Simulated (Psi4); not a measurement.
# AlNH3OF (SMILES [NH2][Al]([OH])[F]): CAM-B3LYP/cc-pVDZ

What is the vertical ionisation energy of AlNH3OF at CAM-B3LYP/cc-pVDZ? 

The calculation is run with Psi4 1.11.

**1. The structure to begin with**

AlNH3OF: 7 atoms, total charge 0, spin state singlet. As SMILES, `[NH2][Al]([OH])[F]`. The shape is that of a PBE0-D4/def2-TZVP optimisation. This is one conformer, not always the lowest.

Bond lengths: N1–Al2 1.755 Å, Al2–O3 1.685 Å, Al2–F4 1.644 Å, N1–H5 1.006 Å, N1–H6 1.006 Å, O3–H7 0.954 Å. Angles: N1–Al2–O3 124.9°, N1–Al2–F4 118.1°, O3–Al2–F4 117.0°, Al2–N1–H5 123.7°, Al2–N1–H6 125.7°, Al2–O3–H7 124.9°, H5–N1–H6 110.6°.

**2. A single-point energy at CAM-B3LYP/cc-pVDZ**

input.json reads:

```json
{
 "schema_name": "qcschema_input",
 "schema_version": 1,
 "molecule": {
  "schema_name": "qcschema_molecule",
  "schema_version": 2,
  "symbols": ["N", "Al", "O", "F", "H", "H", "H"],
  "geometry": [-1.07676595, 1.75139817, -1.00306663, -0.25190049, -1.19052746, 0.28686043, 2.58590123, -1.89766297, 1.5476857, -2.39163738, -3.44326997, 0.27684488, -2.78394453, 2.13576847, -1.74818564, 0.05593589, 3.27357257, -1.10870232, 3.97825144, -0.75778018, 1.66201413],
  "molecular_charge": 0,
  "molecular_multiplicity": 1,
  "fix_symmetry": "c1"
 },
 "driver": "energy",
 "model": {
  "method": "cam-b3lyp",
  "basis": "cc-pVDZ"
 },
 "keywords": {
  "puream": true,
  "e_convergence": 1e-09,
  "d_convergence": 1e-08,
  "scf_type": "pk",
  "dft_radial_points": 99,
  "dft_spherical_points": 590,
  "scf_properties": ["MULLIKEN_CHARGES", "WIBERG_LOWDIN_INDICES", "DIPOLE"]
 }
}
```

Launch:

```sh
psi4 --qcschema input.json -n 1 --memory 2200MB
```

stdout, shortened:

```text
[...]
  Running in c1 symmetry.
[...]
  Nuclear repulsion =  160.681135616105109
[...]
  Multiplicity = 1
[...]
  Nalpha       = 20
  Nbeta        = 20
[...]
    Number of basis functions: 75
[...]
   @RKS iter   1:  -473.72476312474100   -6.41498e-01   1.38862e-02 ADIIS/DIIS
[...]
   @RKS iter  11:  -474.14825412726168   -8.98126e-12   3.52780e-09 DIIS
[...]
    Orbital Energies [Eh]
    ---------------------
    Doubly Occupied:
       1A    -56.142343     2A    -24.722040     3A    -19.198154
       4A    -14.376585     5A     -4.231319     6A     -2.786394
       7A     -2.784029     8A     -2.782218     9A     -1.210915
      10A     -1.053764    11A     -0.909782    12A     -0.579074
      13A     -0.549420    14A     -0.513959    15A     -0.478802
      16A     -0.462746    17A     -0.449112    18A     -0.400913
      19A     -0.390471    20A     -0.326671
[...]
  @RKS Final Energy:  -474.14825412726168
   => Energetics <=
    Nuclear Repulsion Energy =            160.6811356161051094
    One-Electron Energy =                -977.3891065463454879
    Two-Electron Energy =                 376.8148115785944015
    DFT Exchange-Correlation Energy =     -34.2550947756156532
    Empirical Dispersion Energy =           0.0000000000000000
    VV10 Nonlocal Energy =                  0.0000000000000000
    Total Energy =                       -474.1482541272616800
[...]
 Multipole Moments:
 ------------------------------------------------------------------------------------
     Multipole            Electronic (a.u.)      Nuclear  (a.u.)        Total (a.u.)
 ------------------------------------------------------------------------------------
 L = 1.  Multiply by 2.5417464519 to convert [e a0] to [Debye]
 Dipole X            :         -1.6254245            2.1020419            0.4766174
 Dipole Y            :         -3.9242273            5.2268855            1.3026582
 Dipole Z            :          0.7394375           -1.0084989           -0.2690614
 Magnitude           :                                                    1.4129673
[...]
  Mulliken Charges: (a.u.)
   Center  Symbol    Alpha    Beta     Spin     Total
       1     N     3.63667  3.63667  0.00000 -0.27334
       2    AL     6.14626  6.14626  0.00000  0.70747
       3     O     4.19823  4.19823  0.00000 -0.39646
       4     F     4.68973  4.68973  0.00000 -0.37946
       5     H     0.45112  0.45112  0.00000  0.09775
       6     H     0.45718  0.45718  0.00000  0.08564
       7     H     0.42080  0.42080  0.00000  0.15840
   Total alpha = 20.00000, Total beta = 20.00000, Total charge = -0.00000
  Wiberg Bond Indices using Orthogonal Lowdin Orbitals:
[...]
```

The result, in JSON:

```text
{
 "driver": "energy",
 "model": {
  "method": "cam-b3lyp",
  "basis": "cc-pVDZ"
 },
 "success": true,
 "return_result": -474.1482541272617,
 "properties": {
  "calcinfo_nbasis": 75,
  "calcinfo_nmo": 75,
  "calcinfo_nalpha": 20,
  "calcinfo_nbeta": 20,
  "calcinfo_natom": 7,
  "nuclear_repulsion_energy": 160.6811356161051,
  "return_energy": -474.1482541272617,
  "scf_one_electron_energy": -977.3891065463455,
  "scf_two_electron_energy": 376.8148115785944,
  "scf_xc_energy": -34.25509477561565,
  "scf_dipole_moment": [0.47661737894157685, 1.3026582374543043, -0.269061351947941],
  "scf_total_energy": -474.1482541272617,
  "scf_iterations": 11
 }
}
```

It took 18 s on 1 thread of AMD EPYC 7R43 (Zen 3), shared host; peak memory 1.1 GiB.

**3. The doublet cation at the same level**

alfh3no.py reads:

```python
import psi4

psi4.set_memory(2200000000)
psi4.set_num_threads(1)
psi4.core.set_output_file('run.log', False)

m = psi4.geometry("""
1 2
N     -1.07676595     1.75139817    -1.00306663
Al    -0.25190049    -1.19052746     0.28686043
O      2.58590123    -1.89766297     1.54768570
F     -2.39163738    -3.44326997     0.27684488
H     -2.78394453     2.13576847    -1.74818564
H      0.05593589     3.27357257    -1.10870232
H      3.97825144    -0.75778018     1.66201413
units au
symmetry c1
no_reorient
no_com
""")

psi4.set_options({
    'basis': 'cc-pVDZ',
    'reference': 'uks',
    'puream': True,
    'e_convergence': 1e-09,
    'd_convergence': 1e-08,
    'scf_type': 'pk',
    'dft_radial_points': 99,
    'dft_spherical_points': 590,
    'maxiter': 100,
})

E, wfn = psi4.energy('cam-b3lyp', return_wfn=True)
print(f'total energy {E:.8f} hartree = {E * 27.211386:.5f} eV')
```

Launch:

```sh
python alfh3no.py
```

run.log, shortened:

```text
[...]
  Running in c1 symmetry.
[...]
  Nuclear repulsion =  160.681135616105109
[...]
  Multiplicity = 2
[...]
  Nalpha       = 20
  Nbeta        = 19
[...]
    Number of basis functions: 75
[...]
   @UKS iter   1:  -473.50374685763825   -4.20481e-01   1.09600e-02 DIIS/ADIIS
[...]
   @UKS iter  15:  -473.77217904111143   -2.61480e-12   5.35259e-09 DIIS
[...]
   @S^2 Observed:                7.553228732E-01
[...]
    Orbital Energies [Eh]
    ---------------------
    Alpha Occupied:
       1A    -56.404713     2A    -24.928250     3A    -19.421017
       4A    -14.786834     5A     -4.493054     6A     -3.047770
       7A     -3.045935     8A     -3.043930     9A     -1.414129
      10A     -1.302705    11A     -1.269436    12A     -0.908029
      13A     -0.859985    14A     -0.781144    15A     -0.757242
      16A     -0.697877    17A     -0.660445    18A     -0.654668
      19A     -0.619023    20A     -0.604856
    Alpha Virtual:
      21A     -0.199969    22A     -0.151348    23A     -0.114986
      24A     -0.097238    25A     -0.088040    26A     -0.021613
[...]
  @UKS Final Energy:  -473.77217904111143
   => Energetics <=
    Nuclear Repulsion Energy =            160.6811356161051094
    One-Electron Energy =                -966.9657957022193386
    Two-Electron Energy =                 366.5521023748877383
    DFT Exchange-Correlation Energy =     -34.0396213298850014
    Empirical Dispersion Energy =           0.0000000000000000
    VV10 Nonlocal Energy =                  0.0000000000000000
    Total Energy =                       -473.7721790411114284
[...]
 Multipole Moments:
 ------------------------------------------------------------------------------------
     Multipole            Electronic (a.u.)      Nuclear  (a.u.)        Total (a.u.)
 ------------------------------------------------------------------------------------
 L = 1.  Multiply by 2.5417464519 to convert [e a0] to [Debye]
 Dipole X            :         10.2637433          -10.3993518           -0.1356085
 Dipole Y            :         46.9396662          -44.7362424            2.2034238
 Dipole Z            :        -11.2037486           10.3859349           -0.8178137
 Magnitude           :                                                    2.3542059
[...]
```

Standard output:

```text
total energy -473.77217904 hartree = -12891.99764 eV
```

Wall time 31 s (1 thread of AMD EPYC 7R43 (Zen 3), shared host); peak memory 1.1 GiB.

**4. Outcome**

At CAM-B3LYP/cc-pVDZ:

| quantity | value |
| --- | --- |
| singlet AlNH3OF: total energy | -474.14825 Eh |
| singlet AlNH3OF: dipole moment | 3.59 D |
| singlet AlNH3OF: HOMO energy | -8.89 eV |
| singlet AlNH3OF: LUMO energy | 0.86 eV |
| singlet AlNH3OF: HOMO–LUMO gap | 9.75 eV |
| doublet cation: total energy | -473.77218 Eh |
| doublet cation: HOMO energy (highest over α and β) | -15.99 eV |
| doublet cation: LUMO energy (lowest over α and β) | -11.63 eV |
| doublet cation: ⟨S²⟩ | 0.755 |
| vertical ionisation energy (to the doublet cation) | 10.234 eV |

What this shows: Removing an electron at fixed nuclei costs 10.23 eV (236 kcal/mol). The negative HOMO energy of the first species, 8.89 eV, lies 1.34 eV below that difference.
